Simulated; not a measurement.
This script makes vertical energies of changing the electron count of CH₄AlFSSi, SMILES F[C]1(S)[AlH][SiH2]1 with the program through its Python package.

`ip_ch4alfssi.py`
```python
# -*- coding: utf-8 -*-
from dataclasses import dataclass

import dft as az


@dataclass
class RunConfig:
    basis: str = "def2-SVPD"
    xc: str = "CAM-B3LYP"


settings = RunConfig()


def total_energy(molecule, charge=0, unpaired=0):
    calc = (
        molecule.calculation()
        .basis(gaussian=settings.basis)
        .functional(settings.xc)
        .accuracy("high")
        .scf(lower_state_search="off")
    )
    if charge:
        calc = calc.charge(charge)
    if unpaired:
        calc = calc.spin("collinear", total=unpaired)
    return calc.run().report["free_energy_ev"]


def main():
    geometry = (
        az.Crystal.molecule()
        .atom("F", (0.8728, -2.0412, -0.4209))
        .atom("C", (0.6034, -0.6753, -0.1038))
        .atom("S", (1.9805, 0.1234, 0.7248))
        .atom("Al", (-0.2511, 0.4051, -1.4606))
        .atom("Si", (-1.0385, -0.3866, 0.6973))
        .atom("H", (1.3878, 1.3903, 0.8924))
        .atom("H", (-0.1925, 1.6601, -2.4235))
        .atom("H", (-2.0597, -1.3599, 0.4891))
        .atom("H", (-1.2143, 0.8377, 1.5881))
    )

    parent = total_energy(geometry, 0, 0)
    cation = total_energy(geometry, 1, 1)
    print(f"E(N)   = {parent:.5f} eV")
    print(f"E(N-1) = {cation:.5f} eV  (1 unpaired)")
    print(f"vertical ionisation energy {cation - parent:.3f} eV")
    anion = total_energy(geometry, -1, 1)
    print(f"E(N+1) = {anion:.5f} eV  (1 unpaired)")
    print(f"vertical electron affinity {parent - anion:.3f} eV" + ("" if anion < parent else " (unbound in this basis)"))
    print(f"fundamental gap IP - EA = {cation + anion - 2 * parent:.3f} eV")


if __name__ == "__main__":
    main()
```

What does it cost to change the electron count at this fixed geometry?

At this unrelaxed geometry removing an electron costs 7.35 eV and adding one releases 1.09 eV.

What the script printed:

```console
$ python ip_ch4alfssi.py
E(N)   = -29114.06294 eV
E(N-1) = -29106.70828 eV  (1 unpaired)
vertical ionisation energy 7.355 eV
E(N+1) = -29115.14838 eV  (1 unpaired)
vertical electron affinity 1.085 eV
fundamental gap IP - EA = 6.269 eV
```

The settings weren't tested for convergence. The geometry is a force-field or estimated start, not a minimum of this method, and the basis set is short of its limit. All parts are taken at fixed geometry, without zero-point energy. At an unrelaxed start these energies can be a whole eV from those at the minimum, and a small affinity can change sign. Finished in 99 s on 1 thread of Arm Neoverse V2, with other jobs on the host, peak memory 0.89 GiB.

(A comment or docstring line of the script was reworded after the run, the code is as it ran; lines on the test bed's own set-up are left out of the output.)
